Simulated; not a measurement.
This script for the program, Python API starts 3 runs on C2H8GeO, SMILES C[O][GeH2][CH3]. What input does the engine get in each?

`ip.py`:
```python
"""Vertical ionisation energy and electron affinity of C2H8GeO."""

import dft as az


def energy(molecule, charge=0, unpaired=0):
    calc = (
        molecule.calculation()
        .basis(gaussian="def2-SVPD")  # atom-centred Gaussian functions
        .functional("PBE")
    )
    if charge:
        calc = calc.charge(charge)
    if unpaired:
        calc = calc.spin("collinear", total=unpaired)
    return calc.run(threads=1, pin="off").report["free_energy_ev"]

geometry_ang = [
    ("C", (0.2341, 2.0685, 0.1847)),
    ("O", (0.8101, 0.8554, 0.1793)),
    ("Ge", (-0.4892, -0.3856, -0.1112)),
    ("C", (0.4361, -2.1397, -0.1005)),
    ("H", (0.9574, 2.8867, 0.3252)),
    ("H", (-0.5604, 2.2105, 0.9934)),
    ("H", (-0.2618, 2.3224, -0.8084)),
    ("H", (-1.4771, -0.3005, 1.0259)),
    ("H", (-1.1359, -0.1268, -1.4254)),
    ("H", (0.8533, -2.3288, 0.9059)),
    ("H", (-0.4287, -2.9195, -0.2467)),
    ("H", (1.1391, -2.1978, -0.8882)),
]
mol = az.Crystal.molecule()
for symbol, xyz in geometry_ang:
    mol = mol.atom(symbol, xyz)

# delta-SCF style differences, no relaxation
parent = energy(mol, 0, 0)
cation = energy(mol, 1, 1)
print(f"E(N)   = {parent:.5f} eV")
print(f"E(N-1) = {cation:.5f} eV  (1 unpaired)")
print(f"vertical ionisation energy {cation - parent:.3f} eV")
anion = energy(mol, -1, 1)
print(f"E(N+1) = {anion:.5f} eV  (1 unpaired)")
print(f"vertical electron affinity {parent - anion:.3f} eV" + ("" if anion < parent else " (unbound in this basis)"))
print(f"fundamental gap IP - EA = {cation + anion - 2 * parent:.3f} eV")
```

Run 1:
```yaml
crystal:
  periodic: [false, false, false]
  atoms:
    - { symbol: C, position_ang: [0.2341, 2.0685, 0.1847] }
    - { symbol: O, position_ang: [0.8101, 0.8554, 0.1793] }
    - { symbol: Ge, position_ang: [-0.4892, -0.3856, -0.1112] }
    - { symbol: C, position_ang: [0.4361, -2.1397, -0.1005] }
    - { symbol: H, position_ang: [0.9574, 2.8867, 0.3252] }
    - { symbol: H, position_ang: [-0.5604, 2.2105, 0.9934] }
    - { symbol: H, position_ang: [-0.2618, 2.3224, -0.8084] }
    - { symbol: H, position_ang: [-1.4771, -0.3005, 1.0259] }
    - { symbol: H, position_ang: [-1.1359, -0.1268, -1.4254] }
    - { symbol: H, position_ang: [0.8533, -2.3288, 0.9059] }
    - { symbol: H, position_ang: [-0.4287, -2.9195, -0.2467] }
    - { symbol: H, position_ang: [1.1391, -2.1978, -0.8882] }
basis:
  gaussian:
    orbitals: def2-SVPD
hamiltonian:
  xc: pbe
```

Run 2, against run 1:
```diff
+magnetization:
+  spin_polarized: true
+  initial_magnetization: 1.0
+total_charge: 1.0
```

Run 3, against run 1:
```diff
+magnetization:
+  spin_polarized: true
+  initial_magnetization: 1.0
+total_charge: -1.0
```

```console
$ python ip.py
E(N)   = -60745.61229 eV
E(N-1) = -60736.06854 eV  (1 unpaired)
vertical ionisation energy 9.544 eV
E(N+1) = -60744.32143 eV  (1 unpaired)
vertical electron affinity -1.291 eV (unbound in this basis)
fundamental gap IP - EA = 10.835 eV
```

At this unrelaxed geometry removing an electron costs 9.54 eV and an added one is unbound in this basis (by 1.29 eV).

Reading the output:
- Total energies depend on the basis set; only differences at equal settings carry meaning.
- The geometry is a force-field or estimated start, not a minimum of this method, and the basis set is short of its limit. All parts are taken at fixed geometry, without zero-point energy. At an unrelaxed start these energies can be a whole eV from those at the minimum, and a small affinity can change sign.
- A negative electron affinity means that the anion is unbound here; its size hangs on the basis and tends to about zero as the basis grows, and so does its part in any gap built on it.
- Finished in 62 s on 1 thread of Arm Neoverse V1 (shared host), peak memory 0.55 GiB.
